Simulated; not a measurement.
# Be3ZnO: one candidate of a structure search, part 2 of 2

The task: take a trial cell of Be3ZnO to zero force and stress.

DFT PBE, scalar-relativistic, plane waves, PAW. Earlier steps stand in the parts before.

**5. Spin check on a coarse mesh**

input.yaml

```yaml
crystal:
  lattice:
    - [4.1141567001, 0.0, 0.0]
    - [0.0, 4.1141567001, 0.0]
    - [0.0, 0.0, 4.1141567001]
  atoms:
    - { symbol: Be, position: [0.5, 0.0, 0.0] }
    - { symbol: Be, position: [0.0, 0.5, 0.0] }
    - { symbol: Be, position: [0.0, 0.0, 0.5] }
    - { symbol: Zn, position: [0.0, 0.0, 0.0] }
    - { symbol: O, position: [0.5, 0.5, 0.5], spin: 1.0 }
basis:
  ecutwfc: 420
kpoints:
  mp_grid: { grid: [4, 4, 4] }
hamiltonian:
  xc: pbe
scf:
  occupations: { method: gaussian, width: 0.1 }
  lower_state_search: "off"
output:
  forces: true
  stress: true
  eigenvalues: true
  populations: true
magnetization:
  spin_polarized: true
```

Run with:

```
$ dft run input.yaml --threads 1 --pin off --max-ram 2560MiB --backend cpu --events-out ev --progress --plain --runs-dir out
```

The program printed (excerpt; [...] marks lines left out):

```text
[...]
SCF converged after 18 iterations
Magnetization: 1.9008 μB (12.9504 up, 11.0496 down)
Absolute magnetization: 2.0019 μB (∫|ρ↑−ρ↓|, with the PAW one-centre terms)
Spin contamination: 0.0263 ħ² per cell (⟨S²⟩ above its minimum at these occupations)
Per-site moments (μB) at R_I (Å): [(0.09204974015689699, 0.8485448193956249), (0.09204974015689715, 0.8485448193956249), (0.09204974015689715, 0.8485448193956249), (0.06847876881656435, 0.8485448193956249), (1.0307482500372938, 1.2000235918707212)]
Free energy (F): -4156.678858 eV
[...]
E sigma→0 (E₀):  -4156.671951 eV
Entropy (-TS):   -0.013815 eV (-2.763 meV/atom)
Fermi energy:    3.820463 eV
[...]
--- Forces (eV/Å), atoms counted from 1 ---
  atom   1  Be    -0.00000000    -0.00000000     0.00000000
  atom   2  Be     0.00000000    -0.00000000    -0.00000000
  atom   3  Be     0.00000000     0.00000000     0.00000000
  atom   4  Zn    -0.00000000     0.00000000    -0.00000000
  atom   5  O      0.00000000     0.00000000     0.00000000
[...]
--- Stress (GPa, compression-positive) ---
        1.035890      -0.000000       0.000000
       -0.000000       1.035890       0.000000
        0.000000      -0.000000       1.035890
  P = ⅓ Tr σ = 1.0359 GPa (10.359 kbar)
--- Band table (eV; the first three rows and the last of 20) ---
  k-point 0 ↑: bands = ["-13.0895", "-4.2222", "-4.2222", "-3.8465", "-3.8465", "-3.8465", "-3.5374", "0.9708", "0.9708", "0.9708", "3.5770", "3.5770", "3.5770", "6.8297", "6.8297", "9.7934", "10.1827", "10.1827"]
[...]
--- Löwdin populations: 5 sites ---
  site symbol       q [e]    m [muB]
     0     Be      1.2608     0.1056
     1     Be      1.2608     0.1056
     2     Be      1.2608     0.1056
     3     Zn     11.4802     0.0042
     4      O      6.7850     0.9958
  spilling = 0.081351 (of n_electrons = 24.000000)
```

Run time: 3.6 s. Hardware: 1 thread of Intel Xeon at 2.70GHz, shared host; peak memory 0.34 GiB.

By site:

```
atom  moment in the atom's sphere (μB)  Löwdin electrons
 Be1                              0.09              1.26
 Be2                              0.09              1.26
 Be3                              0.09              1.26
 Zn4                              0.07             11.48
  O5                              1.03              6.79
```

The Löwdin counts miss 1.95 of the 24 electrons, which the atomic orbitals do not span, so they are no charges.

The same cell is solved with trial moments on O. The largest site moment that stays is 1.03 μB and the cell's total 1.90 μB. The workflow keeps spin only above 0.25 μB on a site, so spin is kept from here on.

**6. Relaxation on the finer mesh**

The end of the coarse run is made exact in the group found at a tolerance of 0.06 Å and reduced to its primitive cell.

input.yaml

```yaml
crystal:
  lattice:
    - [4.1141567001, 0.0, 0.0]
    - [0.0, 4.1141567001, 0.0]
    - [0.0, 0.0, 4.1141567001]
  atoms:
    - { symbol: Be, position: [0.5, 0.0, 0.0] }
    - { symbol: Be, position: [0.0, 0.5, 0.0] }
    - { symbol: Be, position: [0.0, 0.0, 0.5] }
    - { symbol: Zn, position: [0.0, 0.0, 0.0] }
    - { symbol: O, position: [0.5, 0.5, 0.5], spin: 1.13 }
basis:
  ecutwfc: 420
kpoints:
  mp_grid: { grid: [10, 10, 10] }
hamiltonian:
  xc: pbe
scf:
  occupations: { method: gaussian, width: 0.1 }
output:
  forces: true
  stress: true
  eigenvalues: true
  populations: true
  write_density: true
  write_potential: true
  elf: true
  volumetric_format: npy
magnetization:
  spin_polarized: true
relax:
  adjacent_minimum: "off"
  f_tol: 0.01
  max_steps: 80
  cell: { stress_tol: 0.05 }
```

Run with:

```
$ dft run input.yaml --threads 1 --pin off --max-ram 2560MiB --backend cpu --events-out ev --progress --plain --runs-dir out
```

The program printed:

```text
Warning: RAYON_NUM_THREADS=1 ignored (pool sized by the plan → 1); use --threads N
Engine: dft, x86_64-unknown-linux-gnu
Pseudopotentials: kind: paw
Pseudopotential: Be, paw, valence charge 2, recommended cutoff 420 eV (normal), Be.paw
Pseudopotential: Zn, paw, valence charge 12, recommended cutoff 420 eV (normal), Zn.paw
Pseudopotential: O, paw, valence charge 6, recommended cutoff 420 eV (normal), O.paw
Functional definition: PBE
  parameter kappa = 0.804
  parameter beta = 0.06672455060314922
  exchange = pbe_x(kappa = kappa, mu = beta*pi^2/3)
  correlation = pbe_c(beta = beta)
Crystal: 5 atoms, lattice volume = 69.637 Å³
Basis set: ecut = 420 eV, 1357 PW (Γ), exchange–correlation on 60×60×60 points (8 copies of the dense FFT grid, shifted against one another)
Bands: 18, of which v1, the nominal top of the filled ones, is band 12 counted from 1 (11 counted from 0)
Symmetry: 48 space group operations
Space group: Pm-3m (ITA 221), of the structure as read, at distance tolerance 4.1e-5 Å
Magnetic group: BNS 221.92 (UNI 1594), of the structure as read, at distance tolerance 4.1e-5 Å
k-points: 56 of 1000
Non-local potential: Be, projectors of the file, l = 0: 2, l = 1: 2, l = 2: 1
Non-local potential: Zn, projectors of the file, l = 0: 2, l = 1: 2, l = 2: 3, l = 3: 1
Non-local potential: O, projectors of the file, l = 0: 2, l = 1: 2, l = 2: 1
PAW form: soft (Blöchl's): semilocal exchange-correlation on the pseudo side does not see the compensation charge
PAW one-centre angular grid: Be, 110 points (default); XC on 64 Gauss nodes
PAW one-centre angular grid: Zn, 590 points (default); XC on 64 Gauss nodes
PAW one-centre angular grid: O, 110 points (default); XC on 64 Gauss nodes
Starting moments: Σ|m| = 1.13 μB on 1 of 5 sites
Initial wavefunctions: pseudopotential atomic-orbital guess
Functional: x = pbe(κ = 0.804, μ = 0.2195149727645171), c = pbe(β = 0.06672455060314922)
SCF iter   1: F=—  HF=-4162.297318 eV  |F-HF|=—  |Δ(HF+E_count)|=         —  Δρ=1.04e-1 (↑8.48e-2 ↓1.04e-1)  dr2=4.11e1  dr2_m=8.61e-2  M=1.728 μB ∫|m|=1.757 μB  β_m=1.00  ethr=3.10e-3  ⟨swp⟩=5.8  Hψ=10812  notcnv=0
preconditioner: auto → Kerker (q_TF=auto, 2.284 Å⁻¹)  [metal: Δε(μ)=0.017 eV  Ē_g=10.787 eV  σ=0.100 eV  W_gap=0.10  n_scr=18 (ndim 8)  ℏωp=21.8 eV  f_vac=0.000  D(μ)=2.33/eV (n_scr^D=18)]
spin=Collinear: Kerker preconditioning applied to the charge; magnetization (m = ρ↑ − ρ↓) channel mixes plain (no charge-response kernel on spin).
SCF iter   2: F=—  HF=-4157.023062 eV  |F-HF|=—  |Δ(HF+E_count)|=    5.27e0  Δρ=2.80e-2 (↑2.80e-2 ↓1.47e-2)  dr2=2.11e0  dr2_m=4.90e-2  M=1.862 μB ∫|m|=1.897 μB  β_m=0.30  ethr=3.10e-3  ⟨swp⟩=3.6  Hψ=5399  notcnv=0  defer=142
SCF iter   3: F=—  HF=-4156.844604 eV  |F-HF|=—  |Δ(HF+E_count)|=   1.78e-1  Δρ=2.06e-2 (↑2.06e-2 ↓1.21e-2)  dr2=1.08e0  dr2_m=2.43e-2  M=1.805 μB ∫|m|=1.857 μB  β_m=0.30  ethr=3.10e-3  ⟨swp⟩=1.5  Hψ=3012  notcnv=0  defer=133
SCF iter   4: F=—  HF=-4156.613798 eV  |F-HF|=—  |Δ(HF+E_count)|=   2.31e-1  Δρ=1.22e-2 (↑1.22e-2 ↓6.06e-3)  dr2=2.03e-1  dr2_m=1.83e-2  M=1.761 μB ∫|m|=1.830 μB  β_m=0.30  ethr=3.10e-3  ⟨swp⟩=2.0  Hψ=3871  notcnv=0  defer=133
SCF iter   5: F=—  HF=-4156.625984 eV  |F-HF|=—  |Δ(HF+E_count)|=   1.22e-2  Δρ=1.16e-2 (↑7.14e-3 ↓1.16e-2)  dr2=6.52e-2  dr2_m=4.84e-2  M=1.659 μB ∫|m|=1.743 μB  β_m=0.30  ethr=8.48e-4  ⟨swp⟩=2.0  Hψ=2987  notcnv=0  defer=141
SCF iter   6: F=—  HF=-4156.698729 eV  |F-HF|=—  |Δ(HF+E_count)|=   7.27e-2  Δρ=1.22e-2 (↑9.98e-3 ↓1.22e-2)  dr2=5.29e-1  dr2_m=6.21e-3  M=1.863 μB ∫|m|=1.938 μB  β_m=1.00  ethr=2.72e-4  ⟨swp⟩=2.4  Hψ=3574  notcnv=0  defer=141
SCF iter   7: F=—  HF=-4156.660455 eV  |F-HF|=—  |Δ(HF+E_count)|=   3.83e-2  Δρ=8.44e-3 (↑4.43e-3 ↓8.44e-3)  dr2=1.94e-2  dr2_m=2.60e-2  M=1.767 μB ∫|m|=1.873 μB  β_m=0.30  ethr=2.72e-4  ⟨swp⟩=2.1  Hψ=3841  notcnv=0  defer=144
SCF iter   8: F=—  HF=-4156.666736 eV  |F-HF|=—  |Δ(HF+E_count)|=   6.28e-3  Δρ=5.36e-3 (↑3.52e-3 ↓5.36e-3)  dr2=4.40e-3  dr2_m=1.24e-2  M=1.787 μB ∫|m|=1.891 μB  β_m=1.00  ethr=8.10e-5  ⟨swp⟩=1.1  Hψ=2199  notcnv=0  defer=144
SCF iter   9: F=—  HF=-4156.675314 eV  |F-HF|=—  |Δ(HF+E_count)|=   8.58e-3  Δρ=1.46e-3 (↑7.08e-4 ↓1.46e-3)  dr2=1.42e-3  dr2_m=6.38e-4  M=1.818 μB ∫|m|=1.920 μB  β_m=0.30  ethr=1.83e-5  ⟨swp⟩=2.1  Hψ=3131  notcnv=0  defer=144
SCF iter  10: F=—  HF=-4156.675621 eV  |F-HF|=—  |Δ(HF+E_count)|=   3.07e-4  Δρ=7.59e-4 (↑6.63e-4 ↓7.59e-4)  dr2=1.17e-4  dr2_m=3.02e-4  M=1.827 μB ∫|m|=1.928 μB  β_m=1.00  ethr=5.90e-6  ⟨swp⟩=1.2  Hψ=2241  notcnv=0  defer=144
SCF iter  11: F=—  HF=-4156.676211 eV  |F-HF|=—  |Δ(HF+E_count)|=   5.90e-4  Δρ=9.91e-4 (↑1.87e-4 ↓9.91e-4)  dr2=1.37e-3  dr2_m=1.51e-4  M=1.835 μB ∫|m|=1.937 μB  β_m=0.30  ethr=4.88e-7  ⟨swp⟩=2.0  Hψ=3182  notcnv=0  defer=144
SCF iter  12: F=—  HF=-4156.676239 eV  |F-HF|=—  |Δ(HF+E_count)|=   2.83e-5  Δρ=6.53e-4 (↑1.84e-4 ↓6.53e-4)  dr2=5.94e-4  dr2_m=6.97e-5  M=1.838 μB ∫|m|=1.939 μB  β_m=0.30  ethr=4.88e-7  ⟨swp⟩=1.5  Hψ=2159  notcnv=0  defer=144
Mixer restart at iter 12: flushing history
spin-set hold released at iteration 12 (site moments contracting): the magnetisation degrees of freedom join the quasi-Newton model from the next iteration; the mixer history was flushed
SCF iter  13: F=—  HF=-4156.676246 eV  |F-HF|=—  |Δ(HF+E_count)|=   7.03e-6  Δρ=2.42e-4 (↑2.42e-4 ↓1.50e-4)  dr2=2.35e-5  dr2_m=1.80e-5  M=1.843 μB ∫|m|=1.943 μB  β_m=0.35  ethr=4.88e-7  ⟨swp⟩=2.0  Hψ=2898  notcnv=0  defer=144
SCF iter  14: F=—  HF=-4156.676423 eV  |F-HF|=—  |Δ(HF+E_count)|=   1.77e-4  Δρ=2.20e-4 (↑1.61e-4 ↓2.20e-4)  dr2=4.31e-5  dr2_m=2.03e-5  M=1.843 μB ∫|m|=1.943 μB  β_m=0.47  ethr=9.78e-8  ⟨swp⟩=2.5  Hψ=2809  notcnv=0  defer=144
SCF iter  15: F=—  HF=-4156.676460 eV  |F-HF|=—  |Δ(HF+E_count)|=   3.65e-5  Δρ=1.04e-4 (↑7.92e-5 ↓1.04e-4)  dr2=7.90e-6  dr2_m=4.74e-6  M=1.845 μB ∫|m|=1.946 μB  β_m=0.73  ethr=9.78e-8  ⟨swp⟩=2.0  Hψ=3084  notcnv=0  defer=144
SCF iter  16: F=—  HF=-4156.676467 eV  |F-HF|=—  |Δ(HF+E_count)|=   7.14e-6  Δρ=4.72e-5 (↑4.72e-5 ↓4.38e-5)  dr2=4.13e-6  dr2_m=2.00e-7  M=1.847 μB ∫|m|=1.947 μB  β_m=0.58  ethr=3.29e-8  ⟨swp⟩=2.0  Hψ=3129  notcnv=0  defer=144
SCF iter  17: F=—  HF=-4156.676466 eV  |F-HF|=—  |Δ(HF+E_count)|=   1.29e-6  Δρ=1.23e-5 (↑8.67e-6 ↓1.23e-5)  dr2=9.28e-8  dr2_m=5.01e-8  M=1.848 μB ∫|m|=1.948 μB  β_m=0.79  ethr=4.17e-10  ⟨swp⟩=11.5  Hψ=14150  notcnv=0
SCF iter  18: F=—  HF=-4156.676466 eV  |F-HF|=—  |Δ(HF+E_count)|=   6.59e-8  Δρ=6.62e-6 (↑4.94e-6 ↓6.62e-6)  dr2=1.80e-8  dr2_m=1.66e-8  M=1.848 μB ∫|m|=1.948 μB  β_m=0.90  ethr=3.87e-10  ⟨swp⟩=6.7  Hψ=9609  notcnv=0
SCF iter  19: F=-4156.676466 eV  HF=-4156.676466 eV  |F-HF|=7.74e-10  |Δ(HF+E_count)|=   2.79e-8  Δρ=1.27e-6 (↑1.23e-6 ↓1.27e-6)  dr2=1.44e-9  dr2_m=5.88e-10  M=1.848 μB ∫|m|=1.948 μB  ethr=7.50e-11  ⟨swp⟩=6.8  Hψ=9529  notcnv=0
SCF 1 converged in 19 iterations: F = -4156.676466 eV  dr2 = 1.44e-9
relax step   1: F+E_penalty+E_count = -4156.67646577 eV  Δ(F+E_penalty+E_count) = +0.000e0 eV  max|allowed force component| = 9.165e-29 eV/Å  Δτ_max = 0.0000 Å  P = +0.956 GPa  Ω = 69.637 Å³  (19 SCF iters, dr2 threshold 1.00e-7 eV, accepted)
[... 16 lines left out ...]
relax step   2: F+E_penalty+E_count = -4156.67810365 eV  Δ(F+E_penalty+E_count) = -1.638e-3 eV  max|allowed force component| = 2.554e-30 eV/Å  Δτ_max = 0.0000 Å  P = +0.452 GPa  Ω = 70.168 Å³  energy of the carried Pulay correction = -6.894e-4 eV  (7 SCF iters, dr2 threshold 5.00e-7 eV, accepted)
[... 13 lines left out ...]
relax step   3: F+E_penalty+E_count = -4156.67817188 eV  Δ(F+E_penalty+E_count) = -6.824e-5 eV  max|allowed force component| = 1.167e-29 eV/Å  Δτ_max = 0.0000 Å  P = +0.008 GPa  Ω = 70.651 Å³  energy of the carried Pulay correction = -1.312e-3 eV  (7 SCF iters, dr2 threshold 5.00e-7 eV, accepted)
[... 13 lines left out ...]
relax step   4: F+E_penalty+E_count = -4156.67957651 eV  Δ(F+E_penalty+E_count) = -1.405e-3 eV  max|allowed force component| = 9.930e-30 eV/Å  Δτ_max = 0.0000 Å  P = +0.039 GPa  Ω = 70.651 Å³  stress off target by 3.94e-2 GPa  SCF on the basis re-selected at this cell (its energy is not comparable with the rows above)  (7 SCF iters)
basis re-selected at this cell: Δ(F+E_penalty+E_count) = -1.405e-3 eV, ΔP = +0.031 GPa vs the last step (what re-selecting the basis moved, of the pressure what is left beyond the Pulay correction that the steps carried, after the strain that the cell walked since its last selection, with what the two solves' SCF thresholds leave and, on support functions, any second-order correction that the steps lacked; it is no measure of the basis error at this ecutwfc). This SCF's stress stands 3.94e-2 GPa from its target on what of the cell is left free (relax.cell.stress_tol is 5.00e-2 GPa) and its largest allowed force component is 9.93e-30 eV/Å (relax.f_tol is 1.00e-2 eV/Å): within both
SCF converged after 7 iterations
Magnetization: 1.8488 μB (12.9244 up, 11.0756 down)
Absolute magnetization: 1.9440 μB (∫|ρ↑−ρ↓|, with the PAW one-centre terms)
Spin contamination: 0.0266 ħ² per cell (⟨S²⟩ above its minimum at these occupations)
Per-site moments (μB) at R_I (Å): [(0.08754499238931535, 0.8526427999724825), (0.08754499238931518, 0.8526427999724825), (0.08754499238931526, 0.8526427999724825), (0.06547213377491327, 0.8526427999724825), (1.02890010804788, 1.205819011580855)]
Free energy (F): -4156.679577 eV
Harris-Foulkes:  -4156.679577 eV  (|F-HF|=1.46e-11)
Internal energy: -4156.668485 eV  (E = F + TS)
E sigma→0 (E₀):  -4156.674031 eV
Entropy (-TS):   -0.011092 eV (-2.218 meV/atom)
Fermi energy:    3.677308 eV
--- Per-component energies (eV) ---
  E_band       = -52.268467
  E_kinetic    = 349.038342
  E_local      = -2514.412750  (includes V_loc(G=0)·N_el)
  E_nonlocal   = 662.603745
  E_hartree    = 1031.220970
  E_xc         = -265.999410
  E_vxc        = -202.638580  (∫ρ·V_xc dr)
  E_paw        = -2147.794005  (= ΣΔE_a)
  E_vpaw       = -409.303042  (= ΣTr[D̂ρ^β])
  E_aug_tail   = 0.001832  (compensation charges beyond the density's cutoff)
  E_ewald      = -1271.327209
  E_smearing   = -0.011092  (= −TS)
  E_closure    = 0.000000  (closes the sum)
  Σ components = -4156.679577   (vs F -4156.679577, Δ=0.00e0)
--- Forces (eV/Å), atoms counted from 1 ---
  atom   1  Be    -0.00000000    -0.00000000     0.00000000
  atom   2  Be    -0.00000000     0.00000000    -0.00000000
  atom   3  Be    -0.00000000     0.00000000    -0.00000000
  atom   4  Zn     0.00000000     0.00000000    -0.00000000
  atom   5  O     -0.00000000     0.00000000    -0.00000000
  max |Σ_I F_I| component: 1.35e-29 eV/Å
--- Stress (GPa, compression-positive) ---
        0.039429      -0.000000      -0.000000
        0.000000       0.039429      -0.000000
       -0.000000      -0.000000       0.039429
  P = ⅓ Tr σ = 0.0394 GPa (0.394 kbar)
--- Band table (eV; the first three rows and the last of 112) ---
  k-point 0 ↑: bands = ["-13.1768", "-4.2973", "-4.2973", "-3.9274", "-3.9274", "-3.9274", "-3.6022", "0.8975", "0.8975", "0.8975", "3.4667", "3.4667", "3.4667", "6.6572", "6.6572", "9.5909", "10.0145", "10.0145"]
  k-point 1 ↑: bands = ["-13.1733", "-4.3000", "-4.2965", "-3.9331", "-3.9331", "-3.9272", "-3.5825", "0.8394", "0.9444", "0.9444", "3.2098", "3.4530", "3.4530", "6.7045", "6.9429", "9.8439", "9.8439", "9.8460"]
  k-point 2 ↑: bands = ["-13.1641", "-4.3077", "-4.2942", "-3.9478", "-3.9478", "-3.9266", "-3.5277", "0.6862", "1.0748", "1.0748", "2.6890", "3.4085", "3.4085", "6.8465", "7.5286", "9.4171", "9.4171", "9.4196"]
  k-point 55 ↓: bands = ["-11.4025", "-4.2458", "-4.2458", "-4.0119", "-4.0119", "-4.0119", "-1.4658", "1.7199", "1.7199", "1.7199", "2.2207", "2.2207", "2.2207", "6.9999", "6.9999", "6.9999", "12.7444", "12.7444"]
--- Relaxed structure (3 steps of the walk, 3 accepted, 1 SCFs on fresh bases) ---
  F+E_penalty+E_count = -4156.67957651 eV   max|allowed force component| = 9.930e-30 eV/Å   (the final SCF, on the basis selected at the relaxed cell)
  cell:  # Å, volume = 70.6512 Å³
    - [4.13402569683628, 3.209883240645393e-34, 3.2098832406453932e-34]
    - [3.209883240645393e-34, 4.13402569683628, 3.209883240645393e-35]
    - [3.209883240645393e-35, 3.209883240645393e-35, 4.13402569683628]
  atoms:
    - { symbol: Be, position: [0.49999999999999994, 3.8230016564029133e-35, 3.120817678646665e-36] }
    - { symbol: Be, position: [-1.4043679553450212e-35, 0.49999999999999994, -4.681226518055158e-36] }
    - { symbol: Be, position: [-4.135083424220463e-35, -3.198838120679824e-35, 0.49999999999999994] }
    - { symbol: Zn, position: [9.518493920006319e-35, -5.92955358951553e-35, -7.802044196049012e-37] }
    - { symbol: O, position: [0.49999999999999994, 0.49999999999999994, 0.49999999999999994] }
--- Löwdin populations: 5 sites ---
  site symbol       q [e]    m [muB]
     0     Be      1.2655     0.1114
     1     Be      1.2655     0.1114
     2     Be      1.2655     0.1114
     3     Zn     11.4849     0.0106
     4      O      6.7812     0.9956
  spilling = 0.080728 (of n_electrons = 24.000000)
```

Run time: 51 s. Hardware: 1 thread of Intel Xeon at 2.70GHz, shared host; peak memory 0.46 GiB.

Relaxation path:

| step | E - E(step 1) (eV/cell) | largest force component (eV/Å) | pressure (GPa) | volume (Å³) |
| --- | --- | --- | --- | --- |
| 1 | 0.0000 | 0.0000 | 0.96 | 69.64 |
| 2 | -0.0016 | 0.0000 | 0.45 | 70.17 |
| 3 | -0.0017 | 0.0000 | 0.01 | 70.65 |
| 4 | -0.0031 | 0.0000 | 0.04 | 70.65 |

Step 1 is the start. Step 4 repeats the geometry before it on a plane-wave basis chosen anew for that cell, so its energy need not be comparable with the rows above.

|  | before | after | change |
| --- | --- | --- | --- |
| a (Å) | 4.114 | 4.134 | +0.5 % |
| b (Å) | 4.114 | 4.134 | +0.5 % |
| c (Å) | 4.114 | 4.134 | +0.5 % |
| volume (Å³/atom) | 13.93 | 14.13 | +1.5 % |
| shortest distance (Å) | 2.057 | 2.067 | +0.5 % |
| space group (0.01 Å) | Pm-3m | Pm-3m | same |

Forces and stress were held to the start's 48 operations: a distortion of lower symmetry was not tested.

By site:

```
atom  moment in the atom's sphere (μB)  Löwdin electrons
 Be1                              0.09              1.27
 Be2                              0.09              1.27
 Be3                              0.09              1.27
 Zn4                              0.07             11.48
  O5                              1.03              6.78
```

The Löwdin counts miss 1.94 of the 24 electrons, which the atomic orbitals do not span, so they are no charges.

Density in a lattice plane of the grid's cell (edges 4.13 and 4.13 Å, at 0.000 of the third edge), which holds Be and Zn.

Values in e/Å³, 12 rows by 12 columns:
```
14.08  5.13  0.98  0.43  0.32  0.19  0.10  0.19  0.32  0.43  0.98  5.13
 1.52  0.98  0.48  0.29  0.22  0.16  0.12  0.16  0.22  0.29  0.48  0.98
 0.52  0.43  0.29  0.19  0.13  0.10  0.09  0.10  0.13  0.19  0.29  0.43
 0.38  0.32  0.22  0.13  0.09  0.06  0.05  0.06  0.09  0.13  0.22  0.32
 0.20  0.19  0.16  0.10  0.06  0.04  0.04  0.04  0.06  0.10  0.16  0.19
 0.06  0.10  0.12  0.09  0.05  0.04  0.03  0.04  0.05  0.09  0.12  0.10
 0.20  0.19  0.16  0.10  0.06  0.04  0.04  0.04  0.06  0.10  0.16  0.19
 0.38  0.32  0.22  0.13  0.09  0.06  0.05  0.06  0.09  0.13  0.22  0.32
 0.52  0.43  0.29  0.19  0.13  0.10  0.09  0.10  0.13  0.19  0.29  0.43
 1.52  0.98  0.48  0.29  0.22  0.16  0.12  0.16  0.22  0.29  0.48  0.98
14.08  5.13  0.98  0.43  0.32  0.19  0.10  0.19  0.32  0.43  0.98  5.13
44.91 14.08  1.52  0.52  0.38  0.20  0.06  0.20  0.38  0.52  1.52 14.08
```
Columns run along the first of these edges and rows up along the second, over one cell in 12 and 12 even steps from the bottom left corner. Atoms in the plane (fractional): Be at (0.50, 0.00), Be at (1.00, 0.50), Zn at (0.00, 1.00).

ELF in the same plane.

Values, 12 rows by 12 columns:
```
0.00 0.04 0.23 0.52 0.80 0.27 0.00 0.27 0.80 0.52 0.23 0.04
0.18 0.23 0.34 0.56 0.74 0.42 0.14 0.42 0.74 0.56 0.34 0.23
0.52 0.52 0.56 0.62 0.60 0.39 0.25 0.39 0.60 0.62 0.56 0.52
0.80 0.80 0.74 0.60 0.39 0.21 0.14 0.21 0.39 0.60 0.74 0.80
0.21 0.27 0.42 0.39 0.21 0.09 0.06 0.09 0.21 0.39 0.42 0.27
0.00 0.00 0.14 0.25 0.14 0.06 0.04 0.06 0.14 0.25 0.14 0.00
0.21 0.27 0.42 0.39 0.21 0.09 0.06 0.09 0.21 0.39 0.42 0.27
0.80 0.80 0.74 0.60 0.39 0.21 0.14 0.21 0.39 0.60 0.74 0.80
0.52 0.52 0.56 0.62 0.60 0.39 0.25 0.39 0.60 0.62 0.56 0.52
0.18 0.23 0.34 0.56 0.74 0.42 0.14 0.42 0.74 0.56 0.34 0.23
0.00 0.04 0.23 0.52 0.80 0.27 0.00 0.27 0.80 0.52 0.23 0.04
0.00 0.00 0.18 0.52 0.80 0.21 0.00 0.21 0.80 0.52 0.18 0.00
```
Columns run along the first of these edges and rows up along the second, over one cell in 12 and 12 even steps from the bottom left corner. Atoms in the plane (fractional): Be at (0.50, 0.00), Be at (1.00, 0.50), Zn at (0.00, 1.00).

Both are smooth fields of the valence electrons: close to the nuclei they are not physical.

Spin density (up less down) in a lattice plane of the grid's cell (edges 4.13 and 4.13 Å, at 0.000 of the third edge), which holds Be and Zn.

Ten even steps from '0' (-0.13 e/Å³) to '9' (0.07 e/Å³):
```
235678999987678999987653
556788899877677899888765
777888888777677788888877
888888877776667777888888
999888777666666677788899
999887776666666667778899
999877766666666666777899
888777666666666666677788
777776666666666666667777
666666666666666666666666
777776666666666666667777
888777666666666666677788
999877766666666666777899
999887776666666667778899
999888777666666677788899
888888877776667777888888
777888888777677788888877
556788899877677899888765
235678999987678999987653
014678999987678999987641
```
Columns run along the first of these edges and rows up along the second, over one cell in 24 and 20 even steps from the bottom left corner. Atoms in the plane (fractional): Be at (0.50, 0.00), Be at (1.00, 0.50), Zn at (0.00, 1.00).

Maxima of ELF outside the ion cores: 0.83 in the shell around O, 0.6 Å from O; 0.80 on the Be–Zn line, 0.7 Å from Be.

**7. Results**

This closing draws on all 2 parts. Changes of volume or cell count from the first structure of part 1.

| quantity | value |
| --- | --- |
| symmetry at the end (tolerance 0.05 Å) | space group Pm-3m (No. 221) |
| conventional cell | a = 4.134 Å, b = 4.134 Å, c = 4.134 Å, α = 90.00°, β = 90.00°, γ = 90.00° |
| volume | 14.13 Å³/atom |
| energy over the elements (uncorrected; H, N, O, F and Cl as molecules) | +1.12 eV/atom |
| gap on the mesh | none (metal) |
| total moment | 1.85 μB/cell |

What this shows: The space group Pm-3m (No. 221) is kept, and the volume per atom grows by 61.8 % from the first guess. With a positive formation energy it can't be a ground state. No finished test with a distortion of lower symmetry is shown, so the end may be a saddle point. Other magnetic orders were not searched.
